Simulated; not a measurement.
# WBr4: a trial structure relaxed, part 3 of 4

Where does this trial cell of WBr4 go when cell and atoms are let free?

DFT PBE, scalar-relativistic, plane waves, PAW. Earlier steps stand in the parts before.

## 4. Final relaxation

The end of the coarse run is made exact in the group found at a tolerance of 0.06 Å and reduced to its primitive cell.

input.yaml

```yaml
crystal:
  lattice:
    - [3.9610209377, 2.2868965046, 4.5244863517]
    - [-3.9610209377, 2.2868965046, 4.5244863517]
    - [0.0, -4.5737930092, 4.5244863517]
  atoms:
    - { symbol: W, position: [0.5438326514, 0.5438326514, 0.5438326514], spin: 1.2 }
    - { symbol: Br, position: [0.7197663285, 0.7197663285, 0.7197663285] }
    - { symbol: Br, position: [0.3212065754, 0.8149481994, 0.3212065754] }
    - { symbol: Br, position: [0.3212065754, 0.3212065754, 0.8149481994] }
    - { symbol: Br, position: [0.8149481994, 0.3212065754, 0.3212065754] }
basis:
  ecutwfc: 420
kpoints:
  mp_grid: { grid: [6, 6, 6] }
hamiltonian:
  xc: pbe
scf:
  occupations: { method: gaussian, width: 0.02 }
output:
  forces: true
  stress: true
  eigenvalues: true
  populations: true
  write_density: true
  write_potential: true
  elf: true
  volumetric_format: npy
magnetization:
  spin_polarized: true
relax:
  adjacent_minimum: "off"
  f_tol: 0.01
  max_steps: 80
  cell: { stress_tol: 0.05 }
```

On the command line:

```console
$ dft run input.yaml --threads 1 --pin off --max-ram 2560MiB --backend cpu --events-out ev --progress --plain --runs-dir out
```

The log of the run:

```text
Warning: RAYON_NUM_THREADS=1 ignored (pool sized by the plan → 1); use --threads N
Engine: dft, aarch64-unknown-linux-gnu
Pseudopotentials: kind: paw
Pseudopotential: W, paw, valence charge 14, recommended cutoff 420 eV (normal), W.paw
Pseudopotential: Br, paw, valence charge 7, recommended cutoff 420 eV (normal), Br.paw
Functional definition: PBE
  parameter kappa = 0.804
  parameter beta = 0.06672455060314922
  exchange = pbe_x(kappa = kappa, mu = beta*pi^2/3)
  correlation = pbe_c(beta = beta)
Crystal: 5 atoms, lattice volume = 245.909 Å³
Basis set: ecut = 420 eV, 4815 PW (Γ), exchange–correlation on 90×90×90 points (8 copies of the dense FFT grid, shifted against one another)
Bands: 27, of which v1, the nominal top of the filled ones, is band 21 counted from 1 (20 counted from 0)
Symmetry: 6 space group operations
Space group: R3m (ITA 160), of the structure as read, at distance tolerance 6.3e-5 Å
Magnetic group: BNS 160.65 (UNI 1295), of the structure as read, at distance tolerance 6.3e-5 Å
k-points: 32 of 216 (time reversal used)
Non-local potential: W, projectors of the file, l = 0: 3, l = 1: 2, l = 2: 2, l = 3: 1
Non-local potential: Br, projectors of the file, l = 0: 2, l = 1: 2, l = 2: 2
PAW form: soft (Blöchl's): semilocal exchange-correlation on the pseudo side does not see the compensation charge
PAW one-centre angular grid: W, 590 points (default); XC on 64 Gauss nodes
PAW one-centre angular grid: Br, 110 points (default); XC on 64 Gauss nodes
Initial density: superposition of atomic densities (chi_scale 0.1, normalization cell, long waves kept (reshape's long-wave potential 0.02 eV rms))
Starting moments: Σ|m| = 1.2 μB on 1 of 5 sites
Initial wavefunctions: pseudopotential atomic-orbital guess
Functional: x = pbe(κ = 0.804, μ = 0.2195149727645171), c = pbe(β = 0.06672455060314922)
SCF iter   1: F=—  HF=-21518.962772 eV  |F-HF|=—  |Δ(HF+E_count)|=         —  Δρ=1.88e-2 (↑1.88e-2 ↓1.07e-2)  dr2=1.51e0  dr2_m=2.30e-1  M=1.983 μB ∫|m|=2.004 μB  β_m=0.30  ethr=3.10e-3  ⟨swp⟩=8.4  Hψ=9033  notcnv=0
Mixer restart at iter 1: flushing history
preconditioner: auto → none  [metal: Δε(μ)=0.004 eV  Ē_g=5.944 eV  σ=0.020 eV  W_gap=0.12  n_scr=26 (ndim 8)  ℏωp=12.1 eV  f_vac=0.239  D(μ)=1.54/eV (n_scr^D=6)  sad-step TF]
SCF iter   2: F=—  HF=-21519.063697 eV  |F-HF|=—  |Δ(HF+E_count)|=   1.01e-1  Δρ=1.39e-2 (↑1.39e-2 ↓8.03e-3)  dr2=9.23e-1  dr2_m=1.25e-1  M=2.000 μB ∫|m|=2.038 μB  β_m=0.65  ethr=3.10e-3  ⟨swp⟩=1.4  Hψ=2290  notcnv=0
preconditioner: auto → Resta (q_TF=auto, 2.032 Å⁻¹)  ε∞=5.1  [insulator: Δε(μ)=0.205 eV  Ē_g=5.947 eV  σ=0.020 eV  W_gap=1.00  n_scr=26 (ndim 8)  ℏωp=12.1 eV  f_vac=0.238  D(μ)=0.00/eV (n_scr^D=0)  ε∞_Penn≈5.1]
spin=Collinear: Resta preconditioning applied to the charge; magnetization (m = ρ↑ − ρ↓) channel mixes plain (no charge-response kernel on spin).
SCF iter   3: F=—  HF=-21519.099789 eV  |F-HF|=—  |Δ(HF+E_count)|=   3.61e-2  Δρ=1.75e-3 (↑1.58e-3 ↓1.75e-3)  dr2=4.26e-2  dr2_m=1.66e-3  M=2.000 μB ∫|m|=2.146 μB  β_m=0.82  ethr=2.20e-3  ⟨swp⟩=3.0  Hψ=3007  notcnv=0  defer=90
SCF iter   4: F=—  HF=-21519.123692 eV  |F-HF|=—  |Δ(HF+E_count)|=         —  Δρ=8.23e-4 (↑8.23e-4 ↓5.34e-4)  dr2=8.55e-3  dr2_m=3.63e-4  M=2.000 μB ∫|m|=2.154 μB  β_m=0.82  ethr=1.01e-4  ⟨swp⟩=3.0  Hψ=3454  notcnv=0  defer=90
Mixer restart at iter 4: flushing history
SCF iter   5: F=—  HF=-21519.125138 eV  |F-HF|=—  |Δ(HF+E_count)|=   1.45e-3  Δρ=3.45e-4 (↑2.52e-4 ↓3.45e-4)  dr2=2.50e-3  dr2_m=2.91e-5  M=2.000 μB ∫|m|=2.159 μB  β_m=0.91  ethr=2.04e-5  ⟨swp⟩=2.2  Hψ=2929  notcnv=0  defer=90
SCF iter   6: F=—  HF=-21519.125970 eV  |F-HF|=—  |Δ(HF+E_count)|=   8.32e-4  Δρ=1.73e-4 (↑1.73e-4 ↓1.36e-4)  dr2=7.90e-4  dr2_m=4.65e-6  M=2.000 μB ∫|m|=2.161 μB  β_m=0.96  ethr=5.95e-6  ⟨swp⟩=2.0  Hψ=2832  notcnv=0  defer=90
SCF iter   7: F=—  HF=-21519.126324 eV  |F-HF|=—  |Δ(HF+E_count)|=   3.54e-4  Δρ=4.01e-5 (↑3.30e-5 ↓4.01e-5)  dr2=3.46e-5  dr2_m=7.42e-7  M=2.000 μB ∫|m|=2.162 μB  β_m=0.98  ethr=1.88e-6  ⟨swp⟩=2.0  Hψ=2825  notcnv=0  defer=90
SCF iter   8: F=—  HF=-21519.126328 eV  |F-HF|=—  |Δ(HF+E_count)|=   4.17e-6  Δρ=1.34e-5 (↑1.17e-5 ↓1.34e-5)  dr2=4.26e-6  dr2_m=3.18e-8  M=2.000 μB ∫|m|=2.162 μB  β_m=0.99  ethr=8.24e-8  ⟨swp⟩=2.0  Hψ=2717  notcnv=0  defer=90
SCF iter   9: F=—  HF=-21519.126328 eV  |F-HF|=—  |Δ(HF+E_count)|=   1.10e-7  Δρ=3.54e-6 (↑2.83e-6 ↓3.54e-6)  dr2=2.81e-7  dr2_m=2.66e-9  M=2.000 μB ∫|m|=2.162 μB  β_m=0.99  ethr=1.01e-8  ⟨swp⟩=2.0  Hψ=2538  notcnv=0  defer=90
SCF iter  10: F=—  HF=-21519.126328 eV  |F-HF|=—  |Δ(HF+E_count)|=   1.53e-7  Δρ=1.67e-6 (↑1.67e-6 ↓1.50e-6)  dr2=7.46e-8  dr2_m=2.37e-10  M=2.000 μB ∫|m|=2.162 μB  β_m=1.00  ethr=6.69e-10  ⟨swp⟩=2.0  Hψ=2680  notcnv=0  defer=90
SCF iter  11: F=-21519.126328 eV  HF=-21519.126328 eV  |F-HF|=1.03e-9  |Δ(HF+E_count)|=   1.68e-8  Δρ=3.51e-7 (↑3.51e-7 ↓3.27e-7)  dr2=3.19e-9  dr2_m=1.47e-11  M=2.000 μB ∫|m|=2.162 μB  ethr=1.78e-10  ⟨swp⟩=14.9  Hψ=12686  notcnv=0
SCF 1 converged in 11 iterations: F = -21519.126328 eV  dr2 = 3.19e-9
relax step   1: F+E_penalty+E_count = -21519.12632823 eV  Δ(F+E_penalty+E_count) = +0.000e0 eV  max|allowed force component| = 1.383e-2 eV/Å  Δτ_max = 0.0000 Å  P = +0.226 GPa  Ω = 245.909 Å³  (11 SCF iters, dr2 threshold 1.00e-7 eV, accepted)
[... from here on, the SCF cycles and remarks between the steps are left out ...]
relax step   2: F+E_penalty+E_count = -21519.13622895 eV  Δ(F+E_penalty+E_count) = -9.901e-3 eV  max|allowed force component| = 2.217e-2 eV/Å  Δτ_max = 0.0282 Å  P = +0.221 GPa  Ω = 253.107 Å³  energy of the carried Pulay correction = -4.494e-4 eV  (7 SCF iters, dr2 threshold 1.99e-7 eV, accepted)
relax step   3: F+E_penalty+E_count = -21519.14866190 eV  Δ(F+E_penalty+E_count) = -1.243e-2 eV  max|allowed force component| = 3.132e-2 eV/Å  Δτ_max = 0.0597 Å  P = +0.024 GPa  Ω = 271.611 Å³  energy of the carried Pulay correction = -1.547e-3 eV  (7 SCF iters, dr2 threshold 1.64e-7 eV, accepted)
relax step   4: F+E_penalty+E_count = -21519.15047566 eV  Δ(F+E_penalty+E_count) = -1.814e-3 eV  max|allowed force component| = 2.993e-2 eV/Å  Δτ_max = 0.0335 Å  P = +0.076 GPa  Ω = 281.592 Å³  energy of the carried Pulay correction = -2.108e-3 eV  (7 SCF iters, dr2 threshold 6.13e-8 eV, accepted)
relax step   5: F+E_penalty+E_count = -21519.15072115 eV  Δ(F+E_penalty+E_count) = -2.455e-4 eV  max|allowed force component| = 1.767e-2 eV/Å  Δτ_max = 0.0097 Å  P = +0.007 GPa  Ω = 285.407 Å³  energy of the carried Pulay correction = -2.317e-3 eV  (6 SCF iters, dr2 threshold 5.60e-8 eV, accepted)
relax step   6: F+E_penalty+E_count = -21519.15068886 eV  Δ(F+E_penalty+E_count) = +3.229e-5 eV  max|allowed force component| = 5.029e-3 eV/Å  Δτ_max = 0.0130 Å  P = -0.003 GPa  Ω = 289.007 Å³  energy of the carried Pulay correction = -2.511e-3 eV  (7 SCF iters, dr2 threshold 1.95e-8 eV, accepted)
relax step   7: F+E_penalty+E_count = -21519.15285871 eV  Δ(F+E_penalty+E_count) = -2.170e-3 eV  max|allowed force component| = 5.010e-3 eV/Å  Δτ_max = 0.0000 Å  P = -0.002 GPa  Ω = 289.007 Å³  stress off target by 3.66e-3 GPa  SCF on the basis re-selected at this cell (its energy is not comparable with the rows above)  (8 SCF iters)
basis re-selected at this cell: Δ(F+E_penalty+E_count) = -2.170e-3 eV, ΔP = +0.001 GPa vs the last step (what re-selecting the basis moved, of the pressure what is left beyond the Pulay correction that the steps carried, after the strain that the cell walked since its last selection, with what the two solves' SCF thresholds leave and, on support functions, any second-order correction that the steps lacked; it is no measure of the basis error at this ecutwfc). The dense FFT grid was sized anew with the basis: this SCF ran on 48×48×48 points, the steps before it on 45×45×45, so part of this shift can come from that change (see relax.cell in the input reference). This SCF's stress stands 3.66e-3 GPa from its target on what of the cell is left free (relax.cell.stress_tol is 5.00e-2 GPa) and its largest allowed force component is 5.01e-3 eV/Å (relax.f_tol is 1.00e-2 eV/Å): within both
WARN: The input density's exchange-correlation potential varies sharply where the density is thin. Do not read a vacuum level from v_tot or v_xc, or from such a field of the output density. On a cell that repeats whose density bears no net charge and no dipole along the vacuum's axis use v_es (v_loc + v_h of the components); under efield.dipole_correction with no amplitude use v_es + v_field, which holds any external_charges[].barrier, or the levels of the report's work_function block, which leave it out; under a non-zero efield.amplitude the vacuum is tilted and has no level; on a cell that repeats and bears such a dipole with no correction it is tilted too, and efield.dipole_correction with no amplitude gives each side of its ramp a level where efield: is served; in a cell that repeats whose density bears a net charge (total_charge, or a fill off its count) it is curved and has none; of a slab under crystal.periodic whose density bears no net charge use v_es, which has a level on each side, short of where the two are joined; of another it falls or rises all the way out and has none; of a slab beside external_charges read slab_vacuum_level instead, which it has where they leave it neutral. The grid or the basis barely resolves most such structure, and the values can differ between equally converged runs; as a rule a tighter scf.convergence.dr2_threshold does not remove it. Where the density itself ripples (under the LDA too) a higher basis.ecutwfc lessens it. The files hold the spikes' plane waves up to the density's cutoff. Files: v_tot and the like, and their columns of v_z.tsv (output.write_potential); v_xc and the like, and their columns of v_comp_z.tsv (output.write_potential_components); where files of the output density stand in their place, no point of their own thin density is over the threshold below, and this is of outcome.potential() and, of a run that writes arrays (npy), the arrays of these names. Measured: with its Gaussian average of σ = 0.25 Å subtracted twice, the exchange-correlation potential is over 0.1 eV at 3274 of the grid points where the equally averaged density (valence and model cores) is under 1e-3 e/Å³, and 1.66 eV at the most among them, at an averaged density of 1.6e-4 e/Å³. See output.write_potential in the manual, Limitations
SCF converged after 8 iterations
Magnetization: 2.0000 μB (22.0000 up, 20.0000 down)
Absolute magnetization: 2.1601 μB (∫|ρ↑−ρ↓|, with the PAW one-centre terms)
Spin contamination: 0.0089 ħ² per cell (⟨S²⟩ above its minimum at these occupations)
Per-site moments (μB) at R_I (Å): [(1.0953324198075187, 0.9860431015847889), (0.04645867342851808, 0.9860431015847889), (0.04565142424735606, 0.9873128747057835), (0.04565142424735615, 0.9873128747057835), (0.04565142424735601, 0.9873128747057834)]
Free energy (F): -21519.152859 eV
Harris-Foulkes:  -21519.152859 eV  (|F-HF|=1.09e-11)
Internal energy: -21519.152859 eV  (E = F + TS)
E sigma→0 (E₀):  -21519.152859 eV
Fermi energy:    0.996396 eV
--- Per-component energies (eV) ---
  E_band       = -581.143203
  E_kinetic    = 977.104240
  E_local      = -3975.204754  (includes V_loc(G=0)·N_el)
  E_nonlocal   = 284.419590
  E_hartree    = 1474.888688
  E_xc         = -1318.534637
  E_vxc        = -644.335451  (∫ρ·V_xc dr)
  E_paw        = -17550.406972  (= ΣΔE_a)
  E_vpaw       = -172.903979  (= ΣTr[D̂ρ^β])
  E_aug_tail   = -0.000068  (compensation charges beyond the density's cutoff)
  E_ewald      = -1411.418946
  E_smearing   = -0.000000  (= −TS)
  E_closure    = 0.000000  (closes the sum)
  Σ components = -21519.152859   (vs F -21519.152859, Δ=0.00e0)
--- Forces (eV/Å), atoms counted from 1 ---
  atom   1  W      0.00000000     0.00000000    -0.00500961
  atom   2  Br     0.00000000     0.00000000    -0.00123898
  atom   3  Br     0.00186677    -0.00107778     0.00208294
  atom   4  Br     0.00000000     0.00215557     0.00208294
  atom   5  Br    -0.00186677    -0.00107778     0.00208294
  max |Σ_I F_I| component: 2.25e-7 eV/Å
--- Stress (GPa, compression-positive) ---
       -0.003657      -0.000000       0.000000
        0.000000      -0.003657      -0.000000
        0.000000       0.000000       0.001998
  P = ⅓ Tr σ = -0.0018 GPa (-0.018 kbar)
--- Band table (eV; the first three rows and the last of 64) ---
  k-point 0 ↑: bands = ["-74.7886", "-39.1811", "-39.1811", "-39.1807", "-15.2625", "-14.9365", "-14.9365", "-14.9217", "-5.1306", "-4.2245", "-4.1695", "-4.1695", "-3.9449", "-3.9449", "-3.0264", "-2.9079", "-2.9079", "-2.3479", "-2.3479", "-2.2310", "0.2540", "0.2540", "1.5701", "1.7434", "1.7434", "3.1002", "5.9402"]
[... 3 lines left out ...]
--- Relaxed structure (6 steps of the walk, 6 accepted, 1 SCFs on fresh bases) ---
  F+E_penalty+E_count = -21519.15285871 eV   max|allowed force component| = 5.010e-3 eV/Å   (the final SCF, on the basis selected at the relaxed cell)
  cell:  # Å, volume = 289.0072 Å³
    - [4.210911108709958, 2.4311706621472795, 4.705067379590527]
    - [-4.210911108709958, 2.4311706621472795, 4.705067379590527]
    - [5.974244043735336e-17, -4.862341324294559, 4.705067379590527]
  atoms:
    - { symbol: W, position: [0.5440444497390325, 0.5440444497390325, 0.5440444497390325] }
    - { symbol: Br, position: [0.7133943106544116, 0.7133943106544116, 0.7133943106544116] }
    - { symbol: Br, position: [0.3330326925279666, 0.7974561846506234, 0.3330326925279665] }
    - { symbol: Br, position: [0.3330326925279665, 0.3330326925279665, 0.7974561846506234] }
    - { symbol: Br, position: [0.7974561846506233, 0.3330326925279666, 0.3330326925279665] }
--- Löwdin populations: 5 sites ---
  site symbol       q [e]    m [muB]
     0      W     13.1963     1.6123
     1     Br      7.1397     0.0871
     2     Br      7.1493     0.0858
     3     Br      7.1493     0.0858
     4     Br      7.1493     0.0858
  spilling = 0.005146 (of n_electrons = 42.000000)
```

Run time: 6.2 min. Hardware: 1 thread of Arm Neoverse V2, shared host; peak memory 0.7 GiB.

Step by step:

| step | E - E(step 1) (eV/cell) | largest force component (eV/Å) | pressure (GPa) | volume (Å³) |
| --- | --- | --- | --- | --- |
| 1 | 0.0000 | 0.0138 | 0.23 | 245.91 |
| 2 | -0.0099 | 0.0222 | 0.22 | 253.11 |
| 3 | -0.0223 | 0.0313 | 0.02 | 271.61 |
| 4 | -0.0241 | 0.0299 | 0.08 | 281.59 |
| 5 | -0.0244 | 0.0177 | 0.01 | 285.41 |
| 6 | -0.0244 | 0.0050 | 0.00 | 289.01 |
| 7 | -0.0265 | 0.0050 | 0.00 | 289.01 |

Step 1 is the start. Step 7 repeats the geometry before it on a plane-wave basis chosen anew for that cell, so its energy need not be comparable with the rows above.

Lengths and angles in the start's conventional setting:

|  | before | after | change |
| --- | --- | --- | --- |
| a (Å) | 7.922 | 8.422 | +6.3 % |
| b (Å) | 7.922 | 8.422 | +6.3 % |
| c (Å) | 13.573 | 14.115 | +4.0 % |
| volume (Å³/atom) | 49.18 | 57.80 | +17.5 % |
| shortest distance (Å) | 2.388 | 2.390 | +0.1 % |
| space group (0.01 Å) | R3m | R3m | same |

The end holds layers, chains or molecules that no bond joins, and this functional has no dispersion term, so the space between them comes out too large.

Forces and stress were held to the start's 6 operations: a distortion of lower symmetry was not tested.

Per atom:

```csv
atom,moment in the atom's sphere (μB),Löwdin electrons
W1,1.10,13.20
Br2,0.05,7.14
Br3,0.05,7.15
Br4,0.05,7.15
Br5,0.05,7.15
```

The Löwdin counts miss 0.22 of the 42 electrons, which the atomic orbitals do not span, so they are no charges.

The maps below are laid out on this run's own conventional cell (a, b, c = 8.422, 8.422, 14.115 Å).

Density in a lattice plane of the grid's cell (edges 8.42 and 14.12 Å, at 0.000 of the third edge), which holds W and Br.

Ten even steps from ' ' (0.00 e/Å³) to '@' (4.07 e/Å³):
```
                            
                            
            ::::::          
            ::..::          
::::          ..          ::
  ::                      ::
::..                      ..
==..                      ..
@@%%                      %%
%%--                      --
                            
                            
                            
                            
                            
                            
                            
                            
                            
                            
```
Columns run along the first of these edges and rows up along the second, over one cell in 14 and 20 even steps from the bottom left corner. Atoms in the plane (fractional): W at (1.00, 0.54), Br at (1.00, 0.71).

ELF in the same plane.

Values, 12 rows by 8 columns:
```
0.00 0.00 0.03 0.48 0.71 0.48 0.03 0.00
0.34 0.13 0.06 0.87 0.04 0.87 0.06 0.13
0.41 0.85 0.01 0.71 0.89 0.71 0.01 0.85
0.64 0.71 0.03 0.01 0.15 0.01 0.03 0.71
0.58 0.20 0.30 0.18 0.00 0.18 0.30 0.20
0.72 0.34 0.79 0.57 0.00 0.57 0.79 0.34
0.03 0.27 0.64 0.12 0.00 0.12 0.64 0.27
0.00 0.00 0.00 0.00 0.01 0.00 0.00 0.00
0.00 0.06 0.39 0.17 0.01 0.17 0.39 0.06
0.00 0.22 0.80 0.58 0.02 0.58 0.80 0.22
0.00 0.07 0.52 0.16 0.00 0.16 0.52 0.07
0.00 0.00 0.00 0.00 0.00 0.00 0.00 0.00
```
Columns run along the first of these edges and rows up along the second, over one cell in 8 and 12 even steps from the bottom left corner. Atoms in the plane (fractional): W at (1.00, 0.54), Br at (1.00, 0.71).

Both are smooth fields of the valence electrons: close to the nuclei they are not physical.

Spin density (up less down) in a lattice plane of the grid's cell (edges 8.42 and 14.12 Å, at 0.000 of the third edge), which holds W and Br.

Values in e/Å³, 12 rows by 8 columns:
```
 0.00  0.00  0.00  0.00  0.00  0.00  0.00  0.00
 0.00  0.00  0.00  0.02  0.00  0.02  0.00  0.00
-0.02  0.01  0.00  0.01  0.02  0.01  0.00  0.01
-0.02  0.00  0.00  0.00  0.00  0.00  0.00  0.00
 0.08  0.09  0.00  0.00  0.00  0.00  0.00  0.09
 0.06  0.08  0.00  0.00  0.00  0.00  0.00  0.08
 0.00  0.00  0.00  0.00  0.00  0.00  0.00  0.00
 0.00  0.00  0.00  0.00  0.00  0.00  0.00  0.00
 0.00  0.00  0.00  0.00  0.00  0.00  0.00  0.00
 0.00  0.00  0.01  0.00  0.00  0.00  0.01  0.00
 0.00  0.00  0.00  0.00  0.00  0.00  0.00  0.00
 0.00  0.00  0.00  0.00  0.00  0.00  0.00  0.00
```
Columns run along the first of these edges and rows up along the second, over one cell in 8 and 12 even steps from the bottom left corner. Atoms in the plane (fractional): W at (1.00, 0.54), Br at (1.00, 0.71).

Maxima of ELF outside the ion cores: 0.91 beside Br, off the lines to its neighbours, 0.8 Å from Br; 0.83 in the shell around Br, 0.9 Å from Br.

(Part 3 of 4 ends here.)
